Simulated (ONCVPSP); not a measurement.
# Germanium: generating and testing an ONCV potential

Task: generate the file, and judge it by its errors in other configurations, its logarithmic derivatives, its ghosts and its cutoff.

The numbers are computed with ONCVPSP 4.0.1.1 (patched build) (PBEsol, scalar-relativistic, spin-unpolarised reference atom).

## Step 1: Starting point

The settings as typed:

| Item | Value |
| --- | --- |
| element | germanium (Ge, Z = 32) |
| type | optimised norm-conserving Vanderbilt (ONCV) |
| frozen core | [Ne] |
| valence charge | 22 |
| reference configuration | 3s2 3p6 3d10 4s2 4p2 |
| partial waves | 3s+4s: rc 1.10 bohr, ncon 5, nbas 9, qcut 10.4 1/bohr, 2 projectors; 3p+4p: rc 0.90 bohr, ncon 4, nbas 9, qcut 12.4 1/bohr, 2 projectors; 3d: rc 1.30 bohr, ncon 3, nbas 7, qcut 9.9 1/bohr, 2 projectors, debl 2.9 Ha |
| local potential | polynomial inside 0.60 bohr (lpopt 3, dvloc0 0 Ha) |
| core correction | polynomial model core, fcfact 0.5 |

## Step 2: Generating the potential

Ge.dat

```
# ATOM AND REFERENCE CONFIGURATION
# atsym  z   nc   nv     iexc    psfile
  Ge 32.00    3    5  -116133      upf
#
#   n    l    f
    1    0    2.00
    2    0    2.00
    2    1    6.00
    3    0    2.00
    3    1    6.00
    3    2   10.00
    4    0    2.00
    4    1    2.00
#
# PSEUDOPOTENTIAL AND OPTIMIZATION
# lmax
    2
#
#   l,   rc,      ep,       ncon, nbas, qcut
    0    1.10    0.00    5    9   10.40
    1    0.90    0.00    4    9   12.40
    2    1.30    0.00    3    7    9.90
#
# LOCAL POTENTIAL
# lloc, lpopt,  rc(5),   dvloc0
    4    3    0.60    0.00
#
# VANDERBILT-KLEINMAN-BYLANDER PROJECTORs
# l, nproj, debl
    0    2    0.70
    1    2    0.60
    2    2    2.90
#
# MODEL CORE CHARGE
# icmod, fcfact, rcfact
    1    0.50    0.00
#
# LOG DERIVATIVE ANALYSIS
# epsh1, epsh2, depsh
   -8.00    5.00    0.04
#
# OUTPUT GRID
# rlmax, drl
    6.00    0.01
#
# TEST CONFIGURATIONS
# ncnf
    4
# nvcnf
#   n    l    f
    5
    3    0    2.00
    3    1    6.00
    3    2   10.00
    4    0    2.00
    4    1    1.00
#
    5
    3    0    2.00
    3    1    6.00
    3    2   10.00
    4    0    2.00
    4    1    0.00
#
    5
    3    0    2.00
    3    1    6.00
    3    2   10.00
    4    0    1.00
    4    1    0.00
#
    5
    3    0    2.00
    3    1    6.00
    3    2   10.00
    4    0    0.00
    4    1    0.00
#
```

Launch:

```
$ oncvpsp.x < Ge.dat > Ge.out
```

Output in Ge.out (without the consistency checks and plot data):

```text
ONCVPSP  (Optimized Norm-Conservinng Vanderbilt PSeudopotential)
scalar-relativistic version 4.0.1.1, modified

#   n    l    f        energy (Ha)
    1    0    2.00    -4.0247926E+02
    2    0    2.00    -5.0369946E+01
    2    1    6.00    -4.4028549E+01
    3    0    2.00    -6.1781554E+00
    3    1    6.00    -4.2418163E+00
    3    2   10.00    -1.0772108E+00
    4    0    2.00    -4.3157489E-01
    4    1    2.00    -1.4321623E-01

Reference configufation results
  iterations    26
  all-electron total energy (Ha)   -2.09729404D+03

Begin loop to  construct optimized pseudo wave functions
and semi-local pseudopoentials for all angular momenta

Calculating optimized projector #   1

 for l=   0

    Fraction of norm inside rc  0.961659
    Optimizing pswf for qcut=  10.39 a_B^-1,  ecut=  53.97 Ha
    Residual kinetic energy error=  1.36D-04 Ha

    Energy error per electron        Cutoff
         Ha          eV             Ha
         0.01000     0.27211       32.23
         0.00100     0.02721       44.75
         0.00010     0.00272       64.31
         0.00001     0.00027      183.17

Calculating optimized projector #   2

 for l=   0

    Fraction of norm inside rc  0.063115
    Optimizing pswf for qcut=  10.39 a_B^-1,  ecut=  53.97 Ha
    Residual kinetic energy error=  7.96D-05 Ha

    Energy error per electron        Cutoff
         Ha          eV             Ha
         0.01000     0.27211       14.69
         0.00100     0.02721       41.27
         0.00010     0.00272       52.88
         0.00001     0.00027      134.39

Calculating optimized projector #   1

 for l=   1

    Fraction of norm inside rc  0.845594
    Optimizing pswf for qcut=  12.38 a_B^-1,  ecut=  76.62 Ha
    Residual kinetic energy error=  9.22D-06 Ha

    Energy error per electron        Cutoff
         Ha          eV             Ha
         0.01000     0.27211       47.58
         0.00100     0.02721       59.02
         0.00010     0.00272       68.24
         0.00001     0.00027       76.74

Calculating optimized projector #   2

 for l=   1

    Fraction of norm inside rc  0.020718
    Optimizing pswf for qcut=  12.38 a_B^-1,  ecut=  76.62 Ha
    Residual kinetic energy error=  8.24D-07 Ha

    Energy error per electron        Cutoff
         Ha          eV             Ha
         0.01000     0.27211       31.97
         0.00100     0.02721       45.94
         0.00010     0.00272       57.63
         0.00001     0.00027       67.21

   Wellstate for l =  2  n =  5
     eigenvalue =   1.8228
     asymptotic potential =   2.3228
     half-point radius =  3.4878

Calculating optimized projector #   1

 for l=   2

    Fraction of norm inside rc  0.913339
    Optimizing pswf for qcut=   9.91 a_B^-1,  ecut=  49.14 Ha
    Residual kinetic energy error=  5.44D-04 Ha

    Energy error per electron        Cutoff
         Ha          eV             Ha
         0.01000     0.27211       40.99
         0.00100     0.02721       47.66
         0.00010     0.00272      120.27

Calculating optimized projector #   2

 for l=   2

    Fraction of norm inside rc  0.069873
    Optimizing pswf for qcut=   9.91 a_B^-1,  ecut=  49.14 Ha
    Residual kinetic energy error=  8.77D-04 Ha

    Energy error per electron        Cutoff
         Ha          eV             Ha
         0.01000     0.27211       40.55
         0.00100     0.02721       48.84
         0.00010     0.00272      129.43
         0.00001     0.00027      194.68

Construct Vanderbilt / Kleinmman-Bylander projectors

B matrix Hermiticity error, ll=   0
   1   2    1.0098E-03

  Orthonormal projector coefficients  2.2950E+01  4.3890E+00

B matrix Hermiticity error, ll=   1
   1   2    4.9836E-04

  Orthonormal projector coefficients  1.0137E+01  1.9719E+00

B matrix Hermiticity error, ll=   2
   1   2   -3.4778E-04

  Orthonormal projector coefficients -7.6793E+00 -5.5976E+00

Model core correction analysis
  based on d2Exc/dn_idn_j

d2excae - all-electron derivatives

   -4.546375D-02   -4.274789D-02   -3.444861D-02   -2.291526D-03
   -1.077544D-03
   -4.276157D-02   -4.160909D-02   -3.392004D-02   -2.350861D-03
   -1.089435D-03
   -3.454540D-02   -3.402601D-02   -3.245535D-02   -2.543540D-03
   -1.017094D-03
   -2.679483D-03   -2.890535D-03   -3.358264D-03   -1.254244D-03
   -3.453809D-04
   -1.246595D-03   -1.328514D-03   -1.400031D-03   -4.577016D-04
   -1.362440D-04

d2excps - pseudofunction derivatives with no core correction

   -5.798730D-02   -4.848728D-02   -3.159003D-02   -3.718845D-03
   -1.545031D-03
   -4.850206D-02   -4.644125D-02   -3.296735D-02   -2.981559D-03
   -1.428694D-03
   -3.168661D-02   -3.307334D-02   -3.312077D-02   -2.074010D-03
   -8.172369D-04
   -4.107475D-03   -3.521175D-03   -2.888738D-03   -1.285452D-03
   -3.458833D-04
   -1.714099D-03   -1.667719D-03   -1.200148D-03   -4.582143D-04
   -1.387147D-04

rms 2nd derivative error    3.290873E-03

Polynomial model core charge

d2excps - pseudofunction derivatives with core correction

   -4.380784D-02   -4.275157D-02   -3.081517D-02   -2.490435D-03
   -1.265580D-03
   -4.276510D-02   -4.288905D-02   -3.239005D-02   -2.504529D-03
   -1.259067D-03
   -3.091177D-02   -3.249599D-02   -3.307630D-02   -2.007472D-03
   -7.879010D-04
   -2.878281D-03   -3.044116D-03   -2.822198D-03   -1.178881D-03
   -3.227151D-04
   -1.434562D-03   -1.498080D-03   -1.170812D-03   -4.350460D-04
   -1.306768D-04

rms 2nd derivative error    1.213160E-03

Pseudoatom total energy -278.040689

Diagnostic tests using Vanderbilt-Kleinman-Bylander pseudopotentials
  1 or more projectors used as specified by nproj input data

   l    rcore       rmatch      e in        delta e   norm test  slope test

   0   1.1006571   1.1340755  -6.1781554   0.0000151   1.0003084   1.0002803
   0   1.1006571   1.1340755  -0.4315749   0.0000141   1.0000624   1.0000483

   1   0.9034803   0.9309119  -4.2418163  -0.0000067   1.0002661   1.0003077
   1   0.9034803   0.9309119  -0.1432162   0.0000174   1.0001901   1.0001463

   2   1.3013542   1.3408661  -1.0772108  -0.0001894   1.0000148   0.9999429
   2   1.3013542   1.3408661   1.8227892  -0.0004025   1.0003940   1.0003940

 Testing for bound ghosts
   n   l    E NL Schr. Eq   E Basis Diag.   E Cutoff

   1   0       -6.178140       -6.178138    289.59
   2   0       -0.431561       -0.298273    289.59

   2   1       -4.241823       -4.241671    484.90
   3   1       -0.143199        0.476548    484.90

   3   2       -1.077400       -1.076983    153.02

 Testing for highly-localized positive-energy ghosts
       l    <radius>/rc     E Basis Diag.   E Cutoff

Test configuration 0

   n   l     f        eae           eps        diff
   1   0  2.0000 -402.47925915
   2   0  2.0000  -50.36994596
   2   1  6.0000  -44.02854919
   3   0  2.0000   -6.17815540   -6.17814028    1.51D-05
   3   1  6.0000   -4.24181632   -4.24182299   -6.67D-06
   3   2 10.0000   -1.07721084   -1.07740022   -1.89D-04
   4   0  2.0000   -0.43157489   -0.43156081    1.41D-05
   4   1  2.0000   -0.14321623   -0.14319881    1.74D-05

    Total energies and differences
      AE_ref= -2.09729404D+03  AE_tst= -2.09729404D+03  dif=  0.00D+00
      PS_ref= -2.78040689D+02  PS_tst= -2.78040689D+02  dif= -1.08D-12
      PSP excitation error=  1.08D-12

Test configuration 1

   n   l     f        eae           eps        diff
   1   0  2.0000 -402.81481964
   2   0  2.0000  -50.70273372
   2   1  6.0000  -44.36169648
   3   0  2.0000   -6.51055147   -6.51098748   -4.36D-04
   3   1  6.0000   -4.57423367   -4.57457812   -3.44D-04
   3   2 10.0000   -1.40889149   -1.40930863   -4.17D-04
   4   0  2.0000   -0.73106627   -0.73104271    2.36D-05
   4   1  1.0000   -0.41368296   -0.41365309    2.99D-05

    Total energies and differences
      AE_ref= -2.09729404D+03  AE_tst= -2.09702014D+03  dif=  2.74D-01
      PS_ref= -2.78040689D+02  PS_tst= -2.77766776D+02  dif=  2.74D-01
      PSP excitation error= -1.27D-05

Test configuration 2

   n   l     f        eae           eps        diff
   1   0  2.0000 -403.22436181
   2   0  2.0000  -51.10592045
   2   1  6.0000  -44.76566347
   3   0  2.0000   -6.91266269   -6.91431563   -1.65D-03
   3   1  6.0000   -4.97630339   -4.97753094   -1.23D-03
   3   2 10.0000   -1.80910453   -1.81003060   -9.26D-04
   4   0  2.0000   -1.07613442   -1.07613387    5.50D-07

    Total energies and differences
      AE_ref= -2.09729404D+03  AE_tst= -2.09645239D+03  dif=  8.42D-01
      PS_ref= -2.78040689D+02  PS_tst= -2.77198983D+02  dif=  8.42D-01
      PSP excitation error= -6.00D-05

Test configuration 3

   n   l     f        eae           eps        diff
   1   0  2.0000 -403.75293915
   2   0  2.0000  -51.62171909
   2   1  6.0000  -45.28256486
   3   0  2.0000   -7.42891696   -7.43481442   -5.90D-03
   3   1  6.0000   -5.49206982   -5.49624100   -4.17D-03
   3   2 10.0000   -2.31953567   -2.32220110   -2.67D-03
   4   0  1.0000   -1.48424128   -1.48454220   -3.01D-04

    Total energies and differences
      AE_ref= -2.09729404D+03  AE_tst= -2.09517392D+03  dif=  2.12D+00
      PS_ref= -2.78040689D+02  PS_tst= -2.75920246D+02  dif=  2.12D+00
      PSP excitation error= -3.23D-04

Test configuration 4

psatom: WARNING lschvkbb convergence error n,l,iter=   3   1   4
ea(ii),et,emin,emax -1.559649E-01 -1.715614E-01 -1.715614E-01 -1.715614E-01
run_config: WARNING for fully non-local PS atom, stg. 1
 WARNING no output for configuration 5
```

Wall time 4.1 s (1 thread of Neoverse-V2, shared host).

All-electron and pseudo partial waves u(r) = r·R(r), from the program's wave files:

```tsv
r (bohr)	3s AE	3s PS	3d AE	3d PS
0.065	-0.0681	0.2265	0.0637	0.0046
0.130	-0.7394	0.4474	0.2804	0.0349
0.195	-0.5529	0.6571	0.5522	0.1102
0.260	0.0312	0.8493	0.7952	0.2393
0.325	0.6227	1.0157	0.9747	0.4175
0.390	1.0589	1.1475	1.0870	0.6277
0.455	1.3117	1.2368	1.1410	0.8446
0.520	1.4101	1.2795	1.1503	1.0403
0.585	1.3979	1.2755	1.1279	1.1899
0.650	1.3164	1.2293	1.0850	1.2779
0.715	1.1969	1.1474	1.0294	1.2989
0.780	1.0611	1.0392	0.9670	1.2589
0.845	0.9234	0.9163	0.9017	1.1717
0.910	0.7922	0.7906	0.8362	1.0551
0.975	0.6721	0.6718	0.7721	0.9277
1.040	0.5652	0.5650	0.7106	0.8051
1.105	0.4719	0.4717	0.6524	0.6985
1.170	0.3917	0.3916	0.5977	0.6133
1.235	0.3235	0.3234	0.5467	0.5489
1.300	0.2662	0.2661	0.4995	0.4995
1.365	0.2183	0.2182	0.4560	0.4559
1.430	0.1785	0.1784	0.4159	0.4159
1.495	0.1455	0.1455	0.3791	0.3791
1.560	0.1184	0.1184	0.3454	0.3454
1.625	0.0962	0.0962	0.3146	0.3145
1.690	0.0780	0.0780	0.2864	0.2864
```

Densities times 4π (e/bohr³); a dash where the program caps the true core:

```tsv
r (bohr)	pseudo valence	true core	model core
0.065	30.69	–	946.8
0.195	56.53	911.5	556.6
0.325	85.84	87.39	87.17
0.455	95.95	6.371	6.371
0.585	81.62	0.4339	0.4339
0.715	54.23	0.02923	0.02923
0.845	29.12	0.001974	0.001974
0.975	13.58	0.0001359	0.0001359
1.105	6.273	9.481e-06	9.481e-06
1.235	3.349	6.75e-07	6.75e-07
1.365	2.115	5.105e-08	5.105e-08
1.495	1.461	0	0
1.625	1.078	0	0
```

## Step 3: The configuration tests of the same run

1 test gave no usable energy difference (3s2 3p6 3d10 4s0 4p0).

Energies count from the reference configuration 3s2 3p6 3d10 4s2 4p2; the error is all-electron less pseudo.

```tsv
valence configuration	charge	ΔE all-electron (eV)	error AE − PS (meV)
3s2 3p6 3d10 4s2 4p1	+1	7.453	-0.3
3s2 3p6 3d10 4s2 4p0	+2	22.902	-1.6
3s2 3p6 3d10 4s1 4p0	+3	57.691	-8.8
```

## Step 4: Does it scatter like the atom?

Taken from the files of the generation run. The phase is arctan(r·R′/R) of the radial function R, unwrapped, with energies in Ha. A pole is an energy at which the radial function vanishes at the test radius. The pseudo phase is shifted by a multiple of π to meet the all-electron one at the reference energy. Levels narrower than the energy grid can be missing from the poles. The last column is the largest difference on the grid between −0.5 and +0.5 Ha.

| channel | radius (bohr) | reference (Ha) | poles AE | poles PS | window around the reference with phases within 0.05 rad (Ha) | largest difference near zero (rad) |
| --- | --- | --- | --- | --- | --- | --- |
| s | 1.11 | -0.43 | -5.50 | -5.50 | the whole range | 0.000 |
| p | 0.91 | -0.14 | -1.82 | -1.82 | the whole range | 0.000 |
| d | 1.32 | -1.08 | -0.60 | -0.60 | the whole range | 0.000 |

Phases (rad) along the scan:

```tsv
E (Ha)	d AE	d PS	p AE	p PS
-7.96	1.333	1.332	0.743	0.743
-7.24	1.318	1.317	0.480	0.480
-6.52	1.300	1.299	0.038	0.038
-5.80	1.277	1.276	-0.520	-0.520
-5.08	1.247	1.246	-0.949	-0.949
-4.36	1.206	1.205	-1.205	-1.205
-3.64	1.144	1.143	-1.360	-1.360
-2.92	1.033	1.031	-1.463	-1.463
-2.20	0.751	0.748	-1.538	-1.538
-1.48	-0.490	-0.492	-1.597	-1.597
-0.76	-1.488	-1.488	-1.647	-1.647
-0.04	-1.761	-1.761	-1.692	-1.692
0.68	-1.948	-1.948	-1.736	-1.736
1.40	-2.184	-2.184	-1.780	-1.780
2.12	-2.613	-2.613	-1.827	-1.827
2.84	-3.351	-3.353	-1.879	-1.879
3.56	-3.958	-3.961	-1.941	-1.941
4.28	-4.258	-4.261	-2.018	-2.018
5.00	-4.415	-4.418	-2.117	-2.117
```

## Step 5: Convergence and ghost test

Read off the output, the cutoffs (Ha) at which the residual kinetic energy of the hardest occupied pseudo-wave falls to 1 and 0.1 mHa per electron: 59 Ha and 120 Ha.

The program's own ghost test: no bound ghost flagged; no localised positive-energy state flagged.

Cutoff (Ha) at which the first wave of each channel reaches a given error (Ha per electron):

```tsv
error	s	p	d
1.0e-02	32.2	47.6	41.0
3.2e-03	39.3	53.5	44.1
1.0e-03	44.8	59.0	47.7
3.2e-04	49.6	63.9	62.7
1.0e-04	64.3	68.2	120.3
3.2e-05	158.1	72.4	171.0
```

## Step 6: Summary of results

| quantity | value |
| --- | --- |
| cutoffs for 1 and 0.1 mHa per electron, occupied waves | 59 Ha and 120 Ha |
| bound ghosts | none found |
| GHOST(+) flags | none at low energy |
| largest test error (AE − PS) | -8.8 meV, for 3s2 3p6 3d10 4s1 4p0 (1 test unsolved) |
| largest phase difference near zero energy, channels read | 0.000 rad |
| rms error of d²Exc/dn², without and with the model core | 3.29 and 1.21 mHa |

The worst unpolarised test, 3s2 3p6 3d10 4s1 4p0, is off by 8.8 meV on 57.7 eV; by total energies transferability rates as good where solved. Of the tests 1 gave no usable energy difference, which is a warning in itself. It counts as hard, with 59 Ha needed at the looser tolerance. At the looser tolerance the 3p wave is the slowest; 3d needs 48 Ha. The program's ghost test flags no bound state. Near zero energy the phases of the channels with partial waves agree within 0.001 rad. These are tests on the free atom; a crystal test is still owed.
